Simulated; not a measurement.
# La2S3: one candidate of a structure search

Where does this trial cell of La2S3 go when cell and atoms are let free?

Computed with an electronic-structure code (DFT PBE, scalar-relativistic, plane waves, PAW, unless a step's input says otherwise).

1 further run of the same task is left out (it didn't finish). Runs told in other sessions of the task aren't counted.

## (1) The system as given

The structure is hexagonal, space group P6/mmm (No. 191). The conventional cell has a = 5.699 Å, b = 5.699 Å, c = 5.752 Å, α = 90.00°, β = 90.00°, γ = 120.00°. La (site symmetry 6mm) has 2 La at 2.80 to 2.95 Å and 6 S at 3.21 Å in its first shell of neighbours. Around S (site symmetry mmm) lie 4 S at 2.85 Å and 4 La at 3.21 Å.

As a file:

```
La S
1.0
     5.69857    0.00000    0.00000
    -2.84928    4.93510    0.00000
     0.00000    0.00000    5.75168
La S
2 3
Direct
  0.00000 0.00000 0.74337
  0.00000 0.00000 0.25663
  0.50000 0.00000 0.00000
  0.00000 0.50000 0.00000
  0.50000 0.50000 0.00000
```

A structure generator made this guess: random cell by space group and Wyckoff sites (P6/mmm, No. 191). Its size is a rough estimate.

## (2) The guess as it stands, on a coarse mesh

Contents of input.yaml:

```yaml
crystal:
  lattice:
    - [5.69856748, 0.0, 0.0]
    - [-2.84928374, 4.9351042, 0.0]
    - [0.0, 0.0, 5.75168081]
  atoms:
    - { symbol: La, position: [0.0, 0.0, 0.74337211] }
    - { symbol: La, position: [0.0, 0.0, 0.25662789] }
    - { symbol: S, position: [0.5, 0.0, 0.0] }
    - { symbol: S, position: [0.0, 0.5, 0.0] }
    - { symbol: S, position: [0.5, 0.5, 0.0] }
basis:
  ecutwfc: 420
kpoints:
  mp_grid: { grid: [6, 6, 4] }
hamiltonian:
  xc: pbe
scf:
  occupations: { method: gaussian, width: 0.1 }
  lower_state_search: "off"
output:
  forces: true
  stress: true
  eigenvalues: true
```

Command:

```
$ dft run input.yaml --threads 1 --pin off --max-ram 2560MiB --backend cpu --events-out ev --progress --plain --runs-dir out
```

The log of the run, cut to the lines that bear on the results:

```text
Warning: RAYON_NUM_THREADS=1 ignored (pool sized by the plan → 1); use --threads N
[...]
Pseudopotentials: kind: paw
Pseudopotential: La, paw, valence charge 11, recommended cutoff 420 eV (normal), La.paw
Pseudopotential: S, paw, valence charge 6, recommended cutoff 420 eV (normal), S.paw
Functional definition: PBE
[...]
Crystal: 5 atoms, lattice volume = 161.755 Å³
Basis set: ecut = 420 eV, 3211 PW (Γ), exchange–correlation on 80×80×80 points (8 copies of the dense FFT grid, shifted against one another)
Bands: 25, of which v1, the nominal top of the filled ones, is band 20 counted from 1 (19 counted from 0)
Symmetry: 24 space group operations
Space group: P6/mmm (ITA 191), of the structure as read, at distance tolerance 5.4e-5 Å
k-points: 21 of 144
[...]
SCF iter   1: F=—  HF=-15207.760562 eV  |F-HF|=—  |Δ(HF+E_count)|=         —  Δρ=9.99e-3  dr2=4.18e-1  ethr=1.77e-3  ⟨swp⟩=6.1  Hψ=2442  notcnv=0
[...]
SCF iter  10: F=-15207.648043 eV  HF=-15207.648043 eV  |F-HF|=8.17e-8  |Δ(HF+E_count)|=   4.54e-7  Δρ=7.78e-6  dr2=3.64e-8  ethr=2.50e-10  ⟨swp⟩=10.0  Hψ=2944  notcnv=0
[...]
SCF converged after 10 iterations
Free energy (F): -15207.648043 eV
[...]
E sigma→0 (E₀):  -15207.626014 eV
Entropy (-TS):   -0.044059 eV (-8.812 meV/atom)
Fermi energy:    6.896110 eV
[...]
--- Forces (eV/Å), atoms counted from 1 ---
  atom   1  La    -0.00000000     0.00000000     2.49068742
  atom   2  La     0.00000000     0.00000000    -2.49068742
  atom   3  S     -0.00000000     0.00000000    -0.00000000
  atom   4  S      0.00000000     0.00000000     0.00000000
  atom   5  S     -0.00000000    -0.00000000    -0.00000000
[...]
--- Stress (GPa, compression-positive) ---
       -6.904808       0.000000       0.000000
        0.000000      -6.904808       0.000000
        0.000000       0.000000       6.091918
  P = ⅓ Tr σ = -2.5726 GPa (-25.726 kbar)
--- Band table (eV; the first three rows and the last of 21) ---
  k-point 0: bands = ["-26.6966", "-25.7624", "-12.5404", "-10.3347", "-10.3347", "-9.5027", "-9.5027", "-7.6946", "-6.9852", "-4.6730", "-4.6730", "1.1477", "2.0681", "2.0681", "2.9575", "4.9312", "4.9312", "5.8533", "6.8120", "6.9275", "7.1132", "7.1132", "8.0239", "8.0239", "8.0358"]
[...]
```

Wall time 17 s (1 thread of Arm Neoverse N1, shared host); peak memory 0.41 GiB.

From the probe: pressure -2.6 GPa, largest force 2.49 eV/Å, gap on this mesh none (metal). A cheap, loose relaxation comes first.

## (3) A loose first relaxation

Changes to input.yaml since step 2:

```diff
@@ -24 +24,6 @@
   eigenvalues: true
+relax:
+  adjacent_minimum: "off"
+  f_tol: 0.04
+  max_steps: 70
+  cell: { stress_tol: 0.4 }
```

Command:

```
$ dft run input.yaml --threads 1 --pin off --max-ram 2560MiB --backend cpu --events-out ev --progress --plain --runs-dir out
```

The log of the run:

```text
Warning: RAYON_NUM_THREADS=1 ignored (pool sized by the plan → 1); use --threads N
Engine: dft, aarch64-unknown-linux-gnu
[... 4 set-up lines as earlier in the session ...]
  parameter kappa = 0.804
  parameter beta = 0.06672455060314922
  exchange = pbe_x(kappa = kappa, mu = beta*pi^2/3)
  correlation = pbe_c(beta = beta)
Crystal: 5 atoms, lattice volume = 161.755 Å³
Basis set: ecut = 420 eV, 3211 PW (Γ), exchange–correlation on 80×80×80 points (8 copies of the dense FFT grid, shifted against one another)
Bands: 25, of which v1, the nominal top of the filled ones, is band 20 counted from 1 (19 counted from 0)
[... 2 set-up lines as earlier in the session ...]
k-points: 21 of 144
Non-local potential: La, projectors of the file, l = 0: 3, l = 1: 2, l = 2: 2, l = 3: 3
Non-local potential: S, projectors of the file, l = 0: 2, l = 1: 2, l = 2: 2
PAW form: soft (Blöchl's): semilocal exchange-correlation on the pseudo side does not see the compensation charge
PAW one-centre angular grid: La, 590 points (default); XC on 64 Gauss nodes
PAW one-centre angular grid: S, 110 points (default); XC on 64 Gauss nodes
Initial density: superposition of atomic densities (neutral atoms: chi_scale 0, normalization atom), corrected by the library's trained network
Initial wavefunctions: pseudopotential atomic-orbital guess
Functional: x = pbe(κ = 0.804, μ = 0.2195149727645171), c = pbe(β = 0.06672455060314922)
SCF iter   1: F=—  HF=-15207.760562 eV  |F-HF|=—  |Δ(HF+E_count)|=         —  Δρ=9.99e-3  dr2=4.18e-1  ethr=1.77e-3  ⟨swp⟩=6.1  Hψ=2442  notcnv=0
preconditioner: auto → LDOS  [metal: Δε(μ)=0.012 eV  Ē_g=9.392 eV  σ=0.100 eV  W_gap=0.07  n_scr=20 (ndim 8)  ℏωp=17.1 eV  f_vac=0.101  D(μ)=7.25/eV (n_scr^D=70)  β→1.0]
SCF iter   2: F=—  HF=-15207.631354 eV  |F-HF|=—  |Δ(HF+E_count)|=   1.29e-1  Δρ=8.57e-3  dr2=1.77e-1  ethr=1.05e-3  ⟨swp⟩=4.4  Hψ=1344  notcnv=0  defer=2
SCF iter   3: F=—  HF=-15207.645213 eV  |F-HF|=—  |Δ(HF+E_count)|=   1.39e-2  Δρ=2.88e-3  dr2=3.46e-2  ethr=4.42e-4  ⟨swp⟩=3.7  Hψ=1092  notcnv=0  defer=2
SCF iter   4: F=—  HF=-15207.643641 eV  |F-HF|=—  |Δ(HF+E_count)|=   1.57e-3  Δρ=1.35e-3  dr2=5.20e-3  ethr=8.65e-5  ⟨swp⟩=2.5  Hψ=987  notcnv=0  defer=2
SCF iter   5: F=—  HF=-15207.646259 eV  |F-HF|=—  |Δ(HF+E_count)|=   2.62e-3  Δρ=7.02e-4  dr2=6.24e-4  ethr=1.30e-5  ⟨swp⟩=2.5  Hψ=984  notcnv=0  defer=2
SCF iter   6: F=—  HF=-15207.647791 eV  |F-HF|=—  |Δ(HF+E_count)|=   1.53e-3  Δρ=3.00e-4  dr2=9.42e-5  ethr=1.56e-6  ⟨swp⟩=2.0  Hψ=925  notcnv=0  defer=2
SCF iter   7: F=—  HF=-15207.648019 eV  |F-HF|=—  |Δ(HF+E_count)|=   2.28e-4  Δρ=1.27e-4  dr2=1.25e-5  ethr=2.36e-7  ⟨swp⟩=2.0  Hψ=932  notcnv=0  defer=2
SCF iter   8: F=—  HF=-15207.648038 eV  |F-HF|=—  |Δ(HF+E_count)|=   1.97e-5  Δρ=6.28e-5  dr2=2.89e-6  ethr=3.13e-8  ⟨swp⟩=2.1  Hψ=934  notcnv=0  defer=2
SCF iter   9: F=—  HF=-15207.648043 eV  |F-HF|=—  |Δ(HF+E_count)|=   4.21e-6  Δρ=2.39e-5  dr2=5.05e-7  ethr=7.21e-9  ⟨swp⟩=2.0  Hψ=931  notcnv=0  defer=2
SCF iter  10: F=-15207.648043 eV  HF=-15207.648043 eV  |F-HF|=8.16e-8  |Δ(HF+E_count)|=   4.54e-7  Δρ=7.78e-6  dr2=3.64e-8  ethr=2.50e-10  ⟨swp⟩=9.9  Hψ=2933  notcnv=0
SCF 1 converged in 10 iterations: F = -15207.648043 eV  dr2 = 3.64e-8
relax step   1: F+E_penalty+E_count = -15207.64804323 eV  Δ(F+E_penalty+E_count) = +0.000e0 eV  max|allowed force component| = 2.491e0 eV/Å  Δτ_max = 0.0000 Å  P = -2.573 GPa  Ω = 161.755 Å³  (10 SCF iters, dr2 threshold 1.00e-7 eV, accepted)
Crystal: 5 atoms, lattice volume = 156.696 Å³
Basis set: ecut = 420 eV, 3037 PW (Γ), exchange–correlation on 80×80×80 points (8 copies of the dense FFT grid, shifted against one another)
Initial density: handed on by an earlier stage of this run
Initial wavefunctions: those handed on with the density
SCF iter   1: F=—  HF=-15209.387782 eV  |F-HF|=—  |Δ(HF+E_count)|=         —  Δρ=2.74e-2  dr2=3.84e0  ethr=3.10e-3  ⟨swp⟩=12.6  Hψ=3751  notcnv=0
preconditioner: auto → LDOS  [metal: Δε(μ)=0.066 eV  Ē_g=9.636 eV  σ=0.100 eV  W_gap=0.35  n_scr=22 (ndim 8)  ℏωp=17.3 eV  f_vac=0.127  D(μ)=3.80/eV (n_scr^D=20)  β→1.0]
SCF iter   2: F=—  HF=-15208.690158 eV  |F-HF|=—  |Δ(HF+E_count)|=   6.98e-1  Δρ=2.50e-2  dr2=2.47e0  ethr=3.10e-3  ⟨swp⟩=5.3  Hψ=1402  notcnv=0  defer=4
SCF iter   3: F=—  HF=-15208.490943 eV  |F-HF|=—  |Δ(HF+E_count)|=   1.99e-1  Δρ=6.41e-3  dr2=9.84e-2  ethr=3.10e-3  ⟨swp⟩=4.1  Hψ=1231  notcnv=0  defer=7
SCF iter   4: F=—  HF=-15208.494895 eV  |F-HF|=—  |Δ(HF+E_count)|=   3.95e-3  Δρ=3.80e-3  dr2=3.81e-2  ethr=2.46e-4  ⟨swp⟩=3.6  Hψ=863  notcnv=0  defer=8
SCF iter   5: F=—  HF=-15208.495931 eV  |F-HF|=—  |Δ(HF+E_count)|=   1.04e-3  Δρ=1.89e-3  dr2=2.69e-3  ethr=9.51e-5  ⟨swp⟩=2.0  Hψ=896  notcnv=0  defer=7
SCF iter   6: F=—  HF=-15208.498362 eV  |F-HF|=—  |Δ(HF+E_count)|=   2.43e-3  Δρ=8.32e-4  dr2=4.09e-4  ethr=6.71e-6  ⟨swp⟩=2.0  Hψ=865  notcnv=0  defer=7
SCF iter   7: F=—  HF=-15208.498775 eV  |F-HF|=—  |Δ(HF+E_count)|=   4.14e-4  Δρ=4.31e-4  dr2=1.12e-4  ethr=1.02e-6  ⟨swp⟩=2.2  Hψ=941  notcnv=0  defer=5
SCF iter   8: F=—  HF=-15208.498910 eV  |F-HF|=—  |Δ(HF+E_count)|=   1.35e-4  Δρ=2.40e-4  dr2=4.83e-5  ethr=2.81e-7  ⟨swp⟩=2.1  Hψ=915  notcnv=0  defer=5
SCF iter   9: F=—  HF=-15208.498955 eV  |F-HF|=—  |Δ(HF+E_count)|=   4.41e-5  Δρ=9.80e-5  dr2=7.66e-6  ethr=1.21e-7  ⟨swp⟩=2.0  Hψ=833  notcnv=0  defer=5
SCF iter  10: F=—  HF=-15208.498962 eV  |F-HF|=—  |Δ(HF+E_count)|=   7.60e-6  Δρ=3.77e-5  dr2=7.32e-7  ethr=1.91e-8  ⟨swp⟩=2.0  Hψ=885  notcnv=0  defer=5
SCF iter  11: F=-15208.498965 eV  HF=-15208.498965 eV  |F-HF|=4.49e-7  |Δ(HF+E_count)|=   2.78e-6  Δρ=1.41e-5  dr2=1.15e-7  ethr=1.25e-9  ⟨swp⟩=10.3  Hψ=3086  notcnv=0
SCF 2 converged in 11 iterations: F = -15208.498965 eV  dr2 = 1.15e-7
relax step   2: F+E_penalty+E_count = -15208.49896534 eV  Δ(F+E_penalty+E_count) = -8.509e-1 eV  max|allowed force component| = 1.685e0 eV/Å  Δτ_max = 0.1979 Å  P = +1.407 GPa  Ω = 156.696 Å³  energy of the carried Pulay correction = +1.141e-4 eV  (11 SCF iters, dr2 threshold 5.00e-7 eV, accepted)
Crystal: 5 atoms, lattice volume = 159.439 Å³
Basis set: ecut = 420 eV, 3087 PW (Γ), exchange–correlation on 80×80×80 points (8 copies of the dense FFT grid, shifted against one another)
iter 1 solved again at ethr=1.12e-3 eV; its pass at ethr=3.10e-3 eV (dr2=4.49e-1 eV) is discarded
SCF iter   1: F=—  HF=-15209.117736 eV  |F-HF|=—  |Δ(HF+E_count)|=         —  Δρ=8.25e-3  dr2=4.48e-1  ethr=1.12e-3  ⟨swp⟩=1.2  Hψ=4209  notcnv=0
preconditioner: auto → LDOS  [insulator: Δε(μ)=0.145 eV  Ē_g=10.219 eV  σ=0.100 eV  W_gap=0.55  n_scr=22 (ndim 8)  ℏωp=17.6 eV  f_vac=0.117  D(μ)=5.08/eV (n_scr^D=28)  ε∞_Penn≈4.0  β→1.0]
SCF iter   2: F=—  HF=-15208.959549 eV  |F-HF|=—  |Δ(HF+E_count)|=   1.58e-1  Δρ=8.73e-3  dr2=9.61e-2  ethr=1.12e-3  ⟨swp⟩=5.2  Hψ=1276  notcnv=0
SCF iter   3: F=—  HF=-15209.019382 eV  |F-HF|=—  |Δ(HF+E_count)|=   5.98e-2  Δρ=4.07e-3  dr2=5.49e-2  ethr=2.40e-4  ⟨swp⟩=4.0  Hψ=1270  notcnv=0  defer=4
SCF iter   4: F=—  HF=-15209.021330 eV  |F-HF|=—  |Δ(HF+E_count)|=   1.95e-3  Δρ=2.65e-3  dr2=2.26e-2  ethr=1.37e-4  ⟨swp⟩=2.7  Hψ=710  notcnv=0  defer=6
SCF iter   5: F=—  HF=-15209.021418 eV  |F-HF|=—  |Δ(HF+E_count)|=   8.79e-5  Δρ=1.46e-3  dr2=2.64e-3  ethr=5.64e-5  ⟨swp⟩=2.1  Hψ=908  notcnv=0  defer=7
SCF iter   6: F=—  HF=-15209.022751 eV  |F-HF|=—  |Δ(HF+E_count)|=   1.33e-3  Δρ=6.16e-4  dr2=3.86e-4  ethr=6.59e-6  ⟨swp⟩=2.0  Hψ=858  notcnv=0  defer=7
SCF iter   7: F=—  HF=-15209.023031 eV  |F-HF|=—  |Δ(HF+E_count)|=   2.80e-4  Δρ=2.36e-4  dr2=3.18e-5  ethr=9.66e-7  ⟨swp⟩=2.0  Hψ=890  notcnv=0  defer=7
SCF iter   8: F=—  HF=-15209.023108 eV  |F-HF|=—  |Δ(HF+E_count)|=   7.75e-5  Δρ=9.35e-5  dr2=5.67e-6  ethr=7.94e-8  ⟨swp⟩=2.0  Hψ=896  notcnv=0  defer=7
SCF iter   9: F=—  HF=-15209.023124 eV  |F-HF|=—  |Δ(HF+E_count)|=   1.56e-5  Δρ=3.47e-5  dr2=1.51e-6  ethr=1.42e-8  ⟨swp⟩=2.1  Hψ=897  notcnv=0  defer=7
SCF iter  10: F=-15209.023126 eV  HF=-15209.023126 eV  |F-HF|=1.46e-7  |Δ(HF+E_count)|=   1.85e-6  Δρ=1.45e-5  dr2=3.09e-7  ethr=1.25e-9  ⟨swp⟩=11.0  Hψ=3440  notcnv=0
SCF 3 converged in 10 iterations: F = -15209.023126 eV  dr2 = 3.09e-7
relax step   3: F+E_penalty+E_count = -15209.02312597 eV  Δ(F+E_penalty+E_count) = -5.242e-1 eV  max|allowed force component| = 4.759e-1 eV/Å  Δτ_max = 0.0216 Å  P = +0.897 GPa  Ω = 159.439 Å³  energy of the carried Pulay correction = +5.177e-5 eV  (10 SCF iters, dr2 threshold 5.00e-7 eV, accepted)
[... 12 lines left out ...]
relax step   4: F+E_penalty+E_count = -15209.27107874 eV  Δ(F+E_penalty+E_count) = -2.480e-1 eV  max|allowed force component| = 3.319e-2 eV/Å  Δτ_max = 0.0060 Å  P = +0.562 GPa  Ω = 161.598 Å³  energy of the carried Pulay correction = +3.478e-6 eV  (7 SCF iters, dr2 threshold 5.00e-7 eV, accepted)
[... 12 lines left out ...]
relax step   5: F+E_penalty+E_count = -15209.34074549 eV  Δ(F+E_penalty+E_count) = -6.967e-2 eV  max|allowed force component| = 1.914e-2 eV/Å  Δτ_max = 0.0225 Å  P = +0.057 GPa  Ω = 165.369 Å³  energy of the carried Pulay correction = -7.936e-5 eV  (7 SCF iters, dr2 threshold 5.00e-7 eV, accepted)
[... 11 lines left out ...]
relax step   6: F+E_penalty+E_count = -15209.35089153 eV  Δ(F+E_penalty+E_count) = -1.015e-2 eV  max|allowed force component| = 1.490e-2 eV/Å  Δτ_max = 0.0000 Å  P = +0.158 GPa  Ω = 165.369 Å³  stress off target by 6.18e-1 GPa  SCF on the basis re-selected at this cell (its energy is not comparable with the rows above)  (6 SCF iters)
[... 12 lines left out ...]
relax step   7: F+E_penalty+E_count = -15209.35467190 eV  Δ(F+E_penalty+E_count) = -3.780e-3 eV  max|allowed force component| = 8.508e-3 eV/Å  Δτ_max = 0.0068 Å  P = +0.038 GPa  Ω = 166.538 Å³  energy of the carried Pulay correction = -2.563e-5 eV  (6 SCF iters, dr2 threshold 5.00e-7 eV, accepted)
iter 1 solved again at ethr=1.78e-6 eV; its pass at ethr=3.10e-3 eV (dr2=7.10e-4 eV) is discarded
SCF iter   1: F=—  HF=-15209.354652 eV  |F-HF|=—  |Δ(HF+E_count)|=         —  Δρ=7.84e-6  dr2=1.58e-7  ethr=1.78e-6  ⟨swp⟩=5.0  Hψ=4230  notcnv=0
eigensolver tolerance schedule: the retry pair's looser diagonalisation over-reported the residual by 4493.05 of it (diagonalisation noise at an unbounded share of the residual, at the tolerance the schedule requests for it); recorded, not acted on — ethr = c·dr2/N_el stays at c = 1.0e-1
preconditioner: auto → LDOS  [metal: Δε(μ)=0.091 eV  Ē_g=6.279 eV  σ=0.100 eV  W_gap=0.41  n_scr=22 (ndim 8)  ℏωp=13.8 eV  f_vac=0.059  D(μ)=3.22/eV (n_scr^D=22)  β→1.0]
SCF iter   2: F=—  HF=-15209.354695 eV  |F-HF|=—  |Δ(HF+E_count)|=   4.29e-5  Δρ=5.57e-6  dr2=1.70e-7  ethr=3.95e-10  ⟨swp⟩=3.6  Hψ=1372  notcnv=0
SCF iter   3: F=—  HF=-15209.354695 eV  |F-HF|=—  |Δ(HF+E_count)|=   2.18e-8  Δρ=1.99e-6  dr2=1.38e-8  ethr=3.95e-10  ⟨swp⟩=2.6  Hψ=875  notcnv=0
SCF iter   4: F=—  HF=-15209.354695 eV  |F-HF|=—  |Δ(HF+E_count)|=   2.04e-9  Δρ=1.41e-6  dr2=9.93e-9  ethr=3.45e-11  ⟨swp⟩=2.1  Hψ=921  notcnv=0
SCF iter   5: F=-15209.354695 eV  HF=-15209.354695 eV  |F-HF|=5.09e-10  |Δ(HF+E_count)|=  4.29e-10  Δρ=4.40e-7  dr2=7.56e-10  ethr=8.00e-12  ⟨swp⟩=6.8  Hψ=2588  notcnv=0
SCF 8 converged in 5 iterations: F = -15209.354695 eV  dr2 = 7.56e-10
relax step   8: F+E_penalty+E_count = -15209.35469516 eV  Δ(F+E_penalty+E_count) = -2.325e-5 eV  max|allowed force component| = 8.407e-3 eV/Å  Δτ_max = 0.0000 Å  P = +0.037 GPa  Ω = 166.538 Å³  stress off target by 1.55e-1 GPa  SCF on the basis re-selected at this cell (its energy is not comparable with the rows above)  (5 SCF iters)
basis re-selected at this cell: Δ(F+E_penalty+E_count) = -2.325e-5 eV, ΔP = -0.000 GPa vs the last step (what re-selecting the basis moved, of the pressure what is left beyond the Pulay correction that the steps carried, after the strain that the cell walked since its last selection, with what the two solves' SCF thresholds leave and, on support functions, any second-order correction that the steps lacked; it is no measure of the basis error at this ecutwfc). This SCF's stress stands 1.55e-1 GPa from its target on what of the cell is left free (relax.cell.stress_tol is 4.00e-1 GPa) and its largest allowed force component is 8.41e-3 eV/Å (relax.f_tol is 4.00e-2 eV/Å): within both
SCF converged after 5 iterations
Free energy (F): -15209.354695 eV
Harris-Foulkes:  -15209.354695 eV  (|F-HF|=5.09e-10)
Internal energy: -15209.338588 eV  (E = F + TS)
E sigma→0 (E₀):  -15209.346642 eV
Entropy (-TS):   -0.016107 eV (-3.221 meV/atom)
Fermi energy:    7.104786 eV
--- Per-component energies (eV) ---
  E_band       = -193.160898
  E_kinetic    = 703.424955
  E_local      = -2039.801240  (includes V_loc(G=0)·N_el)
  E_nonlocal   = 280.180647
  E_hartree    = 781.419952
  E_xc         = -568.868448
  E_vxc        = -556.096147  (∫ρ·V_xc dr)
  E_paw        = -12635.270035  (= ΣΔE_a)
  E_vpaw       = -143.708065  (= ΣTr[D̂ρ^β])
  E_aug_tail   = 0.000004  (compensation charges beyond the density's cutoff)
  E_ewald      = -1730.424423
  E_smearing   = -0.016107  (= −TS)
  E_closure    = -0.000000  (closes the sum)
  Σ components = -15209.354695   (vs F -15209.354695, Δ=0.00e0)
--- Forces (eV/Å), atoms counted from 1 ---
  atom   1  La    -0.00000000    -0.00000000     0.00840677
  atom   2  La     0.00000000     0.00000000    -0.00840677
  atom   3  S     -0.00000000     0.00000000    -0.00000000
  atom   4  S      0.00000000     0.00000000     0.00000000
  atom   5  S     -0.00000000    -0.00000000     0.00000000
  max |Σ_I F_I| component: 1.16e-18 eV/Å
--- Stress (GPa, compression-positive) ---
       -0.021746       0.000000       0.000000
       -0.000000      -0.021746      -0.000000
        0.000000      -0.000000       0.154864
  P = ⅓ Tr σ = 0.0371 GPa (0.371 kbar)
--- Band table (eV; the first three rows and the last of 21) ---
  k-point 0: bands = ["-26.3224", "-26.0006", "-11.1742", "-10.1529", "-10.1529", "-9.7538", "-9.7538", "-8.8617", "-8.0306", "-4.9427", "-4.9427", "-0.3499", "1.3039", "1.3039", "1.7992", "4.3282", "4.3282", "5.8750", "6.9154", "7.1335", "8.3069", "8.3069", "8.3879", "8.4145", "8.4145"]
  k-point 1: bands = ["-26.3112", "-26.0131", "-11.0740", "-10.1390", "-10.1390", "-9.7697", "-9.7697", "-9.0278", "-8.0086", "-4.9425", "-4.9425", "-0.3495", "1.3233", "1.3233", "1.7507", "4.3081", "4.3081", "6.4261", "7.1343", "7.2554", "8.3085", "8.3085", "8.3611", "8.3691", "8.3691"]
  k-point 2: bands = ["-26.2991", "-26.0266", "-10.9582", "-10.1238", "-10.1238", "-9.7870", "-9.7870", "-9.2034", "-7.9919", "-4.9422", "-4.9422", "-0.3490", "1.3429", "1.3429", "1.7055", "4.2884", "4.2884", "7.1351", "7.2545", "7.7684", "8.2578", "8.2578", "8.3193", "8.3193", "8.3341"]
  k-point 20: bands = ["-26.2957", "-26.0249", "-10.7891", "-10.3774", "-10.3774", "-9.8281", "-9.8281", "-9.1960", "-6.6721", "-6.6721", "-4.9519", "2.0352", "2.0352", "2.8329", "3.2590", "3.2590", "4.5050", "5.2874", "5.2874", "6.8464", "7.5931", "7.5931", "7.8137", "7.8137", "8.0322"]
--- Relaxed structure (6 steps of the walk, 6 accepted, 2 SCFs on fresh bases) ---
  F+E_penalty+E_count = -15209.35469516 eV   max|allowed force component| = 8.407e-3 eV/Å   (the final SCF, on the basis selected at the relaxed cell)
  cell:  # Å, volume = 166.5376 Å³
    - [5.299833196760324, 2.1485689973072413e-33, -8.32570486456556e-33]
    - [-2.649916598380162, 4.589790184214532, 3.2906421197272815e-33]
    - [-1.0300824691327501e-32, 1.1520659194247863e-33, 6.846321226366756]
  atoms:
    - { symbol: La, position: [1.010096562653206e-34, 1.1234963898740021e-35, 0.7801618869838733] }
    - { symbol: La, position: [8.970904497606482e-34, -1.8846893306389343e-35, 0.21983811301612666] }
    - { symbol: S, position: [0.5, 1.0879774402348404e-34, -2.7144258868897963e-19] }
    - { symbol: S, position: [-4.935124536410069e-52, 0.5, -2.7144258868897934e-19] }
    - { symbol: S, position: [0.5, 0.5, -2.7144258868897967e-19] }
```

Wall time 2.4 min (1 thread of Arm Neoverse N1, shared host); peak memory 0.43 GiB.

Relaxation path:

| step | E - E(step 1) (eV/cell) | largest force component (eV/Å) | pressure (GPa) | volume (Å³) |
| --- | --- | --- | --- | --- |
| 1 | 0.0000 | 2.4907 | -2.57 | 161.75 |
| 2 | -0.8509 | 1.6851 | 1.41 | 156.70 |
| 3 | -1.3751 | 0.4759 | 0.90 | 159.44 |
| 4 | -1.6230 | 0.0332 | 0.56 | 161.60 |
| 5 | -1.6927 | 0.0191 | 0.06 | 165.37 |
| 6 | -1.7028 | 0.0149 | 0.16 | 165.37 |
| 7 | -1.7066 | 0.0085 | 0.04 | 166.54 |
| 8 | -1.7067 | 0.0084 | 0.04 | 166.54 |

Step 1 is the start. Steps 6, 8 each repeat the geometry before them on a plane-wave basis chosen anew, so the energy can jump there without any move.

|  | before | after | change |
| --- | --- | --- | --- |
| a (Å) | 5.699 | 5.300 | -7.0 % |
| b (Å) | 5.699 | 5.300 | -7.0 % |
| c (Å) | 5.752 | 6.846 | +19.0 % |
| volume (Å³/atom) | 32.35 | 33.31 | +3.0 % |
| shortest distance (Å) | 2.800 | 2.650 | -5.3 % |
| space group (0.01 Å) | P6/mmm | P6/mmm | same |

Forces and stress were held to the start's 24 operations: a distortion of lower symmetry was not tested.

[end of part 1 of 2]
